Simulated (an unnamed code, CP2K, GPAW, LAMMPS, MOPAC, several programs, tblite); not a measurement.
**What each method gives for Cd2TeS (ordering on zincblende)**

Cd2TeS, ordered on the zincblende lattice (P-4m2) with 4 atoms a cell, relaxed with r2SCAN in the unnamed code, was computed with several methods. Space group P-4m2 (No. 115), tetragonal; a = 4.408 Å, c = 6.182 Å in the conventional setting, 30.03 Å³ an atom. S has 4 Cd at 2.59 Å; Cd has 2 S at 2.59 Å and 2 Te at 2.80 Å; Te has 4 Cd at 2.80 Å. Note: simulated data, non-magnetic, for a generated structure that need not be the stable one.

```
S Cd Te
1.0
     4.40802    0.00000    0.00000
     0.00000    4.40802    0.00000
     0.00000    0.00000    6.18223
S Cd Te
1 2 1
Direct
  0.00000 0.00000 0.00000
  0.00000 0.50000 0.78002
  0.50000 0.00000 0.21998
  0.50000 0.50000 0.50000
```

Gaps and times are for a single point on this cell; volume and bulk modulus come from each method's own relaxation or energy curve at fixed shape, which is too stiff where a cell has free coordinates or axes. Times are rough, from shared hosts (Arm Neoverse V1), and each method has its own mesh and cell size. A dagger marks a closed or tiny gap in a crystal that DFT finds insulating: a failure of the method or a wrong SCF state. A double dagger marks a value from a curve with shape and coordinates held. PM6 (MOPAC): levels, charges or heat of formation failed a check of plausibility, so no values are given. A star marks a curve whose lowest point is an end point. PM6 (MOPAC), PM7 (MOPAC), GFN1-xTB (tblite), GFN2-xTB (tblite) treat a cluster of cells at its zone centre, which samples few k points: where these miss a band edge, the gap comes out too large for that reason alone. Gaps from k meshes are read at a limited set of points (mesh, symmetry points, PBE's band edges), so each method's own least gap may be somewhat smaller. Force fields have no electrons; where one was fitted to this phase, its volume and modulus reflect the fit. xTB and the PM methods were fitted mostly to molecules, and can miss a solid's gap by electronvolts. Minimal bases can be far off for gaps. GLLB-SC's gap includes the derivative discontinuity. d marks a direct gap, i an indirect one (no mark: not told apart), a dash a value that wasn't computed or didn't pass its checks.

```json
{"method": "CdTeZnSeHgS0.sw (LAMMPS)", "kind": "force field", "gap (eV)": "–", "own volume (Å³/atom)": "29.13", "bulk modulus (GPa)": "49‡", "atoms computed": "4", "processor time": "–"}
{"method": "GFN1-xTB (tblite)", "kind": "tight binding", "gap (eV)": "0.00†", "own volume (Å³/atom)": "33.12*‡", "bulk modulus (GPa)": "39*‡", "atoms computed": "32", "processor time": "–"}
{"method": "PM7 (MOPAC)", "kind": "semi-empirical", "gap (eV)": "6.04", "own volume (Å³/atom)": "28.72‡", "bulk modulus (GPa)": "136‡", "atoms computed": "32", "processor time": "–"}
{"method": "light PBE (260 eV and a coarse mesh)", "kind": "light plane-wave", "gap (eV)": "0.42 d", "own volume (Å³/atom)": "–", "bulk modulus (GPa)": "–", "atoms computed": "4", "processor time": "1.9 s"}
{"method": "GFN2-xTB (tblite)", "kind": "tight binding", "gap (eV)": "0.71", "own volume (Å³/atom)": "33.43*‡", "bulk modulus (GPa)": "27*‡", "atoms computed": "32", "processor time": "–"}
{"method": "PM6 (MOPAC)", "kind": "semi-empirical", "gap (eV)": "–", "own volume (Å³/atom)": "–", "bulk modulus (GPa)": "–", "atoms computed": "32", "processor time": "–"}
{"method": "PBE/SZV (CP2K)", "kind": "small basis", "gap (eV)": "0.68 d", "own volume (Å³/atom)": "30.99‡", "bulk modulus (GPa)": "52‡", "atoms computed": "4", "processor time": "–"}
{"method": "PBE", "kind": "semilocal", "gap (eV)": "0.50 d", "own volume (Å³/atom)": "30.85", "bulk modulus (GPa)": "43‡", "atoms computed": "4", "processor time": "14 s"}
{"method": "PBE/DZVP (CP2K)", "kind": "small basis", "gap (eV)": "0.49 d", "own volume (Å³/atom)": "31.36‡", "bulk modulus (GPa)": "42‡", "atoms computed": "4", "processor time": "–"}
{"method": "PBE/single zeta (GPAW)", "kind": "small basis", "gap (eV)": "0.58 d", "own volume (Å³/atom)": "–", "bulk modulus (GPa)": "–", "atoms computed": "4", "processor time": "–"}
{"method": "r2SCAN", "kind": "semilocal", "gap (eV)": "0.93 d", "own volume (Å³/atom)": "30.03", "bulk modulus (GPa)": "49‡", "atoms computed": "4", "processor time": "36 s"}
{"method": "GLLB-SC (GPAW)", "kind": "model potential", "gap (eV)": "1.26", "own volume (Å³/atom)": "–", "bulk modulus (GPa)": "–", "atoms computed": "4", "processor time": "–"}
```

Against r2SCAN (0.93 eV) and with closed or daggered gaps left aside, the nearest gap at the points sampled is that of GFN2-xTB (tblite) (-0.22 eV) and the farthest that of PM7 (MOPAC) (+5.11 eV). r2SCAN is only a yardstick of convenience: semilocal gaps usually lie below measured ones, which GLLB-SC and hybrids aim to mend.

Volumes against r2SCAN's: CdTeZnSeHgS0.sw (LAMMPS) -3.0 %, PBE +2.7 %.

Spin-orbit coupling is left out, which matters wherever the heavy atoms make up the band edges.
